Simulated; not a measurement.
# ZnWO4: the cost of one run

Method: DFT LDA, scalar-relativistic, plane waves, PAW, and further levels as typed in the inputs.

### Step 1. The structure to begin with

It takes space group P2/c (No. 13, monoclinic). Conventional cell: a = 4.693 Å, b = 5.721 Å, c = 4.928 Å, α = 90.00°, β = 90.63°, γ = 90.00°. Zn (site symmetry 2) has 6 O at 2.03 to 2.23 Å as nearest neighbours. W (site symmetry 2) has 6 O at 1.79 to 2.13 Å as nearest neighbours. O (site symmetry 1) is surrounded by 1 W at 1.79 Å and 2 Zn at 2.09 to 2.23 Å. O (site symmetry 1) is surrounded by 2 W at 1.91 to 2.13 Å and 1 Zn at 2.03 Å.

Coordinates:

```cif
data_structure
_symmetry_space_group_name_H-M 'P 1'
_symmetry_Int_Tables_number 1
_cell_length_a 4.6926
_cell_length_b 5.7213
_cell_length_c 4.9280
_cell_angle_alpha 90.000
_cell_angle_beta 90.632
_cell_angle_gamma 90.000
_cell_volume 132.30
loop_
_atom_site_label
_atom_site_type_symbol
_atom_site_fract_x
_atom_site_fract_y
_atom_site_fract_z
_atom_site_occupancy
Zn1 Zn 0.50000 0.68330 0.25000 1
Zn2 Zn 0.50000 0.31670 0.75000 1
W1 W 0.00000 0.18230 0.25000 1
W2 W 0.00000 0.81770 0.75000 1
O1 O 0.25470 0.37720 0.40050 1
O2 O 0.74530 0.37720 0.09950 1
O3 O 0.74530 0.62280 0.59950 1
O4 O 0.25470 0.62280 0.90050 1
O5 O 0.21710 0.89550 0.43600 1
O6 O 0.78290 0.89550 0.06400 1
O7 O 0.78290 0.10450 0.56400 1
O8 O 0.21710 0.10450 0.93600 1
```

The structure rests on an entry of the Crystallography Open Database; cell or positions may have been set otherwise for this series.

### Step 2. Single point: ZnWO4, no spin

File input.yaml:

```yaml
crystal:
  lattice:
    - [4.69263, 0.0, 0.0]
    - [0.0, 5.72129, 0.0]
    - [-0.0543662595, 0.0, 4.9277501065]
  atoms:
    - { symbol: Zn, position: [0.5, 0.6833, 0.25] }
    - { symbol: Zn, position: [0.5, 0.3167, 0.75] }
    - { symbol: W, position: [0.0, 0.1823, 0.25] }
    - { symbol: W, position: [0.0, 0.8177, 0.75] }
    - { symbol: O, position: [0.2547, 0.3772, 0.4005] }
    - { symbol: O, position: [0.7453, 0.3772, 0.0995] }
    - { symbol: O, position: [0.7453, 0.6228, 0.5995] }
    - { symbol: O, position: [0.2547, 0.6228, 0.9005] }
    - { symbol: O, position: [0.2171, 0.8955, 0.436] }
    - { symbol: O, position: [0.7829, 0.8955, 0.064] }
    - { symbol: O, position: [0.7829, 0.1045, 0.564] }
    - { symbol: O, position: [0.2171, 0.1045, 0.936] }
scf:
  occupations: { method: fixed }
output:
  forces: false
  stress: false
  eigenvalues: true
  write_density: true
  write_potential: true
  elf: true
  volumetric_format: npy
kpoints:
  mp_grid: { grid: [5, 4, 5] }
hamiltonian:
  xc: lda
```

Launch:

```
$ dft run input.yaml --threads 8 --pin off --max-ram 32768MiB --backend cpu --events-out ev --progress --plain --runs-dir out
```

**Question.** How long does this run take on 8 threads of AMD EPYC 7R13 (Zen 3), shared host, and how much memory does it need?

About 3.4 s, with a peak of 0.83 GiB.
